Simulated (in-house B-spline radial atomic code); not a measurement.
# Cm⁵⁵⁺: excited configurations

Wanted: excitation energies of Cm⁵⁵⁺ as differences of total energies (ΔSCF).

The numbers are computed with in-house B-spline radial atomic code version 1 (Dirac-Hartree-Fock, average of configuration, Fermi nucleus, basis-set limit), except any that are marked as measured or tabulated.

### 1 What is computed

```
element       : curium (Z = 96)
charge        : +55
electrons     : 41
configuration : [Kr] 4d5
Hamiltonian   : Dirac-Coulomb
nucleus       : Fermi, rms radius 5.815 fm
```

The outer shells:

[Kr] 4d5
```
[Kr] core
4d [↑ ][↑ ][↑ ][↑ ][↑ ]
```

The boxes draw the filling by Hund's rule, which heavy ions in jj coupling don't follow; these runs average over all states of the configuration.

Settings of the run:

```ini
Z = 96
electrons = 41.0
configuration = [Kr] 4d5
hamiltonian = dirac
method = hf
spin_polarised = False
nucleus = fermi
rms_radius = 5.815319278795736
mass_number = 247
atomic_mass = 247.070352678
speed_of_light = 137.035999084
```

This reference run was done before. Its total energy is -29039.854887 hartree, and its levels are (the highest eight at most):

| orbital | occupation | energy (eV) | <r> (bohr) |
| --- | --- | --- | --- |
| 3p3/2 | 4 | -7751.96 | 0.1460 |
| 3d3/2 | 4 | -7158.22 | 0.1257 |
| 3d5/2 | 6 | -6931.95 | 0.1310 |
| 4s1/2 | 2 | -4257.20 | 0.2774 |
| 4p1/2 | 2 | -4074.34 | 0.2727 |
| 4p3/2 | 4 | -3701.50 | 0.2998 |
| 4d3/2 | 2 | -3439.38 | 0.2870 |
| 4d5/2 | 3 | -3365.93 | 0.2944 |

### 2 [Ar] 3d9 4s2 4p6 4d5 8f1

Changes to the settings of step 1:

```diff
@@ -2,3 +2,3 @@
 electrons = 41.0
-configuration = [Kr] 4d5
+configuration = [Ar] 3d9 4s2 4p6 4d5 8f1
 hamiltonian = dirac
```

Results of the run (chosen fields of its result record, rounded):

```text
{
  "status": "converged",
  "scf [iteration, energy, orbital gradient]": [
    [1, -28638.5925784, 13.4],
    [2, -28804.8983491, 1.57],
    [3, -28807.5099915, 0.674],
    [4, -28807.9995082, 0.29],
    [5, -28808.1100249, 0.04],
    [6, -28808.1121159, 0.000307],
    [7, -28808.1121161, 6.66e-06],
    [8, -28808.1121161, 9.66e-08]
  ],
  "energy [hartree]": {"total": -28808.1121161, "kinetic": 36671.3453523, "nuclear": -70527.4890441, "coulomb": 5415.99021787, "exact_exchange": -367.958642141},
  "breit [hartree]": {"gaunt": 47.2311, "retardation": -4.856083, "frequency_dependence": -1.244107},
  "qed [hartree]": {"self_energy": 40.89104, "uehling": -10.90668, "wichmann_kroll": 0.608429},
  "recoil [hartree]": 0.03772197,
  "total_with_corrections [hartree]": -28736.3506946,
  "orbitals [hartree, bohr; first row names the columns]": [
    ["name", "occ", "eps", "<r>"],
    ["1s1/2", 2.0, -4864.1286, 0.012807],
    ["2s1/2", 2.0, -1024.2007, 0.052829],
    ["2p1/2", 2.0, -992.30529, 0.042562],
    ["2p3/2", 4.0, -817.69454, 0.053268],
    ["3s1/2", 2.0, -346.20327, 0.13596],
    ["3p1/2", 2.0, -332.04246, 0.12732],
    ["3p3/2", 4.0, -289.57054, 0.14534],
    ["3d3/2", 3.6, -268.40835, 0.12492],
    ["3d5/2", 5.4, -259.99483, 0.13016],
    ["4s1/2", 2.0, -159.36546, 0.27547],
    ["4p1/2", 2.0, -152.70274, 0.27057],
    ["4p3/2", 4.0, -138.74211, 0.29728],
    ["4d3/2", 2.0, -129.2441, 0.28413],
    ["4d5/2", 3.0, -126.47781, 0.29148],
    ["8f5/2", 0.42857, -26.041226, 1.5056],
    ["8f7/2", 0.57143, -25.953367, 1.5112]
  ],
  "sum_r [bohr^k]": {"-1": 734.868, "1": 7.922705, "2": 4.156418},
  "energy_minus_base [hartree]": 231.742771,
  "energy_minus_base_with_corrections [hartree]": 231.418635
}
```

Run time: 1.3 s. Hardware: 1 thread, shared host.

energy_minus_base is the energy less that of the reference run.

### 3 [Ar] 3d9 4s2 4p6 4d5 8d1

Changes to the settings of step 2:

```diff
@@ -2,3 +2,3 @@
 electrons = 41.0
-configuration = [Ar] 3d9 4s2 4p6 4d5 8f1
+configuration = [Ar] 3d9 4s2 4p6 4d5 8d1
 hamiltonian = dirac
```

Results of the run:

```text
{
  "status": "converged",
  "scf [iteration, energy, orbital gradient]": [
    [1, -28640.126152, 13.4],
    [2, -28806.2622363, 1.53],
    [3, -28808.7201114, 0.659],
    [4, -28809.1845164, 0.285],
    [5, -28809.2905797, 0.0385],
    [6, -28809.2924771, 0.000308],
    [7, -28809.2924772, 6.02e-06],
    [8, -28809.2924772, 8.08e-08]
  ],
  "energy [hartree]": {"total": -28809.2924772, "kinetic": 36672.8556532, "nuclear": -70530.1995364, "coulomb": 5416.00736776, "exact_exchange": -367.955961808},
  "breit [hartree]": {"gaunt": 47.23881, "retardation": -4.857357, "frequency_dependence": -1.244176},
  "qed [hartree]": {"self_energy": 40.8913, "uehling": -10.90664, "wichmann_kroll": 0.6084267},
  "recoil [hartree]": 0.03771637,
  "total_with_corrections [hartree]": -28737.5243917,
  "orbitals [hartree, bohr; first row names the columns]": [
    ["name", "occ", "eps", "<r>"],
    ["1s1/2", 2.0, -4864.0999, 0.012807],
    ["2s1/2", 2.0, -1024.1862, 0.05283],
    ["2p1/2", 2.0, -992.28671, 0.042562],
    ["2p3/2", 4.0, -817.68072, 0.053269],
    ["3s1/2", 2.0, -346.21015, 0.13596],
    ["3p1/2", 2.0, -332.04785, 0.12732],
    ["3p3/2", 4.0, -289.57732, 0.14534],
    ["3d3/2", 3.6, -268.41318, 0.12492],
    ["3d5/2", 5.4, -260.0005, 0.13017],
    ["4s1/2", 2.0, -159.37033, 0.27547],
    ["4p1/2", 2.0, -152.70772, 0.27057],
    ["4p3/2", 4.0, -138.74583, 0.29728],
    ["4d3/2", 2.0, -129.24916, 0.28412],
    ["4d5/2", 3.0, -126.48268, 0.29146],
    ["8d3/2", 0.4, -27.325216, 1.486],
    ["8d5/2", 0.6, -27.068778, 1.5006]
  ],
  "sum_r [bohr^k]": {"-1": 734.8962, "1": 7.908559, "2": 4.094355},
  "energy_minus_base [hartree]": 230.56241,
  "energy_minus_base_with_corrections [hartree]": 230.244938
}
```

Wall time 1.1 s (1 thread, shared host).

### 4 [Kr] 4d4 6s1

Changes to the settings of step 3:

```diff
@@ -2,3 +2,3 @@
 electrons = 41.0
-configuration = [Ar] 3d9 4s2 4p6 4d5 8d1
+configuration = [Kr] 4d4 6s1
 hamiltonian = dirac
```

Results of the run:

```text
{
  "status": "converged",
  "scf [iteration, energy, orbital gradient]": [
    [1, -28802.9987388, 13.9],
    [2, -28969.1777964, 1.77],
    [3, -28972.1127424, 0.756],
    [4, -28972.6548829, 0.322],
    [5, -28972.7742588, 0.047],
    [6, -28972.7768256, 0.00031],
    [7, -28972.7768257, 7e-06],
    [8, -28972.7768257, 9.13e-08]
  ],
  "energy [hartree]": {"total": -28972.7768257, "kinetic": 36844.5996144, "nuclear": -70981.9841741, "coulomb": 5541.09563619, "exact_exchange": -376.487902153},
  "breit [hartree]": {"gaunt": 47.54781, "retardation": -4.889664, "frequency_dependence": -1.243177},
  "qed [hartree]": {"self_energy": 40.91851, "uehling": -10.9141, "wichmann_kroll": 0.6087996},
  "recoil [hartree]": 0.03778885,
  "total_with_corrections [hartree]": -28900.7108617,
  "orbitals [hartree, bohr; first row names the columns]": [
    ["name", "occ", "eps", "<r>"],
    ["1s1/2", 2.0, -4859.4687, 0.012807],
    ["2s1/2", 2.0, -1019.7632, 0.052847],
    ["2p1/2", 2.0, -987.78871, 0.042578],
    ["2p3/2", 4.0, -813.28069, 0.053301],
    ["3s1/2", 2.0, -343.23779, 0.1363],
    ["3p1/2", 2.0, -328.98313, 0.12769],
    ["3p3/2", 4.0, -286.79141, 0.14581],
    ["3d3/2", 4.0, -265.03344, 0.12555],
    ["3d5/2", 6.0, -256.6985, 0.13085],
    ["4s1/2", 2.0, -157.82144, 0.2766],
    ["4p1/2", 2.0, -151.06591, 0.2719],
    ["4p3/2", 4.0, -137.26703, 0.29877],
    ["4d3/2", 1.6, -127.77833, 0.28579],
    ["4d5/2", 2.4, -125.0551, 0.29315],
    ["6s1/2", 1.0, -57.652621, 0.73149]
  ],
  "sum_r [bohr^k]": {"-1": 739.6024, "1": 7.012558, "2": 2.126618},
  "energy_minus_base [hartree]": 67.0780612,
  "energy_minus_base_with_corrections [hartree]": 67.0584678
}
```

Wall time 0.85 s (1 thread, shared host).

### 5 [Ar] 3d9 4s2 4p6 4d5 8g1

Changes to the settings of step 4:

```diff
@@ -2,3 +2,3 @@
 electrons = 41.0
-configuration = [Kr] 4d4 6s1
+configuration = [Ar] 3d9 4s2 4p6 4d5 8g1
 hamiltonian = dirac
```

Results of the run:

```text
{
  "status": "converged",
  "scf [iteration, energy, orbital gradient]": [
    [1, -28637.7053181, 13.4],
    [2, -28804.0253782, 1.57],
    [3, -28806.6432845, 0.673],
    [4, -28807.1337661, 0.29],
    [5, -28807.2444394, 0.04],
    [6, -28807.2465383, 0.000305],
    [7, -28807.2465384, 6.77e-06],
    [8, -28807.2465384, 9.82e-08]
  ],
  "energy [hartree]": {"total": -28807.2465384, "kinetic": 36670.4432588, "nuclear": -70525.6539074, "coulomb": 5415.87350699, "exact_exchange": -367.909396733},
  "breit [hartree]": {"gaunt": 47.22712, "retardation": -4.855028, "frequency_dependence": -1.244148},
  "qed [hartree]": {"self_energy": 40.8913, "uehling": -10.90673, "wichmann_kroll": 0.608432},
  "recoil [hartree]": 0.03773439,
  "total_with_corrections [hartree]": -28735.4878565,
  "orbitals [hartree, bohr; first row names the columns]": [
    ["name", "occ", "eps", "<r>"],
    ["1s1/2", 2.0, -4864.1488, 0.012807],
    ["2s1/2", 2.0, -1024.2221, 0.052829],
    ["2p1/2", 2.0, -992.32666, 0.042562],
    ["2p3/2", 4.0, -817.71574, 0.053268],
    ["3s1/2", 2.0, -346.2065, 0.13595],
    ["3p1/2", 2.0, -332.04772, 0.12731],
    ["3p3/2", 4.0, -289.57089, 0.14533],
    ["3d3/2", 3.6, -268.41421, 0.12491],
    ["3d5/2", 5.4, -259.99945, 0.13016],
    ["4s1/2", 2.0, -159.3493, 0.27547],
    ["4p1/2", 2.0, -152.68713, 0.27056],
    ["4p3/2", 4.0, -138.72556, 0.29728],
    ["4d3/2", 2.0, -129.22869, 0.28412],
    ["4d5/2", 3.0, -126.46216, 0.29147],
    ["8g7/2", 0.44444, -25.146512, 1.488],
    ["8g9/2", 0.55556, -25.108449, 1.4907]
  ],
  "sum_r [bohr^k]": {"-1": 734.8488, "1": 7.903206, "2": 4.102641},
  "energy_minus_base [hartree]": 232.608349,
  "energy_minus_base_with_corrections [hartree]": 232.281473
}
```

Wall time 1.3 s (1 thread, shared host).

### 6 Configuration [Ar] 3d9 4s2 4p6 4d6

Changes to the settings of step 5:

```diff
@@ -2,3 +2,3 @@
 electrons = 41.0
-configuration = [Ar] 3d9 4s2 4p6 4d5 8g1
+configuration = [Ar] 3d9 4s2 4p6 4d6
 hamiltonian = dirac
```

Results of the run:

```text
{
  "status": "converged",
  "scf [iteration, energy, orbital gradient]": [
    [1, -28741.6908411, 13.4],
    [2, -28904.299231, 1.56],
    [3, -28906.9734212, 0.668],
    [4, -28907.4702084, 0.287],
    [5, -28907.5812549, 0.0403],
    [6, -28907.5834427, 0.000317],
    [7, -28907.5834428, 6.74e-06],
    [8, -28907.5834428, 6.57e-08]
  ],
  "energy [hartree]": {"total": -28907.5834428, "kinetic": 36771.9611582, "nuclear": -70831.6890585, "coulomb": 5524.39717238, "exact_exchange": -372.252714896},
  "breit [hartree]": {"gaunt": 47.3461, "retardation": -4.875632, "frequency_dependence": -1.243747},
  "qed [hartree]": {"self_energy": 40.8851, "uehling": -10.90463, "wichmann_kroll": 0.6083155},
  "recoil [hartree]": 0.03773973,
  "total_with_corrections [hartree]": -28835.7302004,
  "orbitals [hartree, bohr; first row names the columns]": [
    ["name", "occ", "eps", "<r>"],
    ["1s1/2", 2.0, -4860.9235, 0.012807],
    ["2s1/2", 2.0, -1021.0776, 0.052836],
    ["2p1/2", 2.0, -989.15267, 0.042567],
    ["2p3/2", 4.0, -814.58122, 0.053279],
    ["3s1/2", 2.0, -343.47576, 0.13606],
    ["3p1/2", 2.0, -329.27956, 0.12742],
    ["3p3/2", 4.0, -286.88671, 0.1455],
    ["3d3/2", 3.6, -265.64733, 0.12502],
    ["3d5/2", 5.4, -257.25703, 0.13028],
    ["4s1/2", 2.0, -157.30707, 0.2763],
    ["4p1/2", 2.0, -150.6593, 0.27147],
    ["4p3/2", 4.0, -136.80843, 0.2984],
    ["4d3/2", 2.4, -127.1539, 0.28552],
    ["4d5/2", 3.6, -124.41521, 0.29296]
  ],
  "sum_r [bohr^k]": {"-1": 738.0367, "1": 6.721113, "2": 1.698039},
  "energy_minus_base [hartree]": 132.271444,
  "energy_minus_base_with_corrections [hartree]": 132.039129
}
```

Run time: 0.79 s. Hardware: 1 thread, shared host.

### 7 All configurations in order

| net move | configuration | energy above the reference (eV) | with Breit, QED, recoil (eV) | largest <r> (bohr) |
| --- | --- | --- | --- | --- |
| 4d → 6s | [Kr] 4d4 6s1 | 1825.29 | 1824.75 | 0.731 |
| 3d → 4d | [Ar] 3d9 4s2 4p6 4d6 | 3599.29 | 3592.97 | 0.298 |
| 3d → 8d | [Ar] 3d9 4s2 4p6 4d5 8d1 | 6273.92 | 6265.28 | 1.50 |
| 3d → 8f | [Ar] 3d9 4s2 4p6 4d5 8f1 | 6306.04 | 6297.22 | 1.51 |
| 3d → 8g | [Ar] 3d9 4s2 4p6 4d5 8g1 | 6329.60 | 6320.70 | 1.49 |

Quantum defects of the promoted electron, δ = n − ζ/√(−2ε) with ζ = 56 and ε its orbital energy in hartree:

| promotion | δ |
| --- | --- |
| 4d → 6s | 0.785 |
| 3d → 8d | 0.403 |
| 3d → 8f | 0.233 |
| 3d → 8g | 0.100 |

The lowest of them is 4d → 6s at 1825.29 eV and the highest 3d → 8g at 6329.60 eV. Koopmans' estimate of the ionisation threshold is 3365.93 eV; 4 configurations exceed it by over 2 % and could autoionise. Of those tabulated, the defect is largest for 6s (0.78) and least for 8g (0.10); at this charge much of the defect is relativistic. Two partly filled shells share a symmetry and can mix in the average, which may lower the energy, for: 3d → 4d; 3d → 8d; 3d → 8f; 3d → 8g. These are averages over configurations, without correlation, not spectroscopic levels.
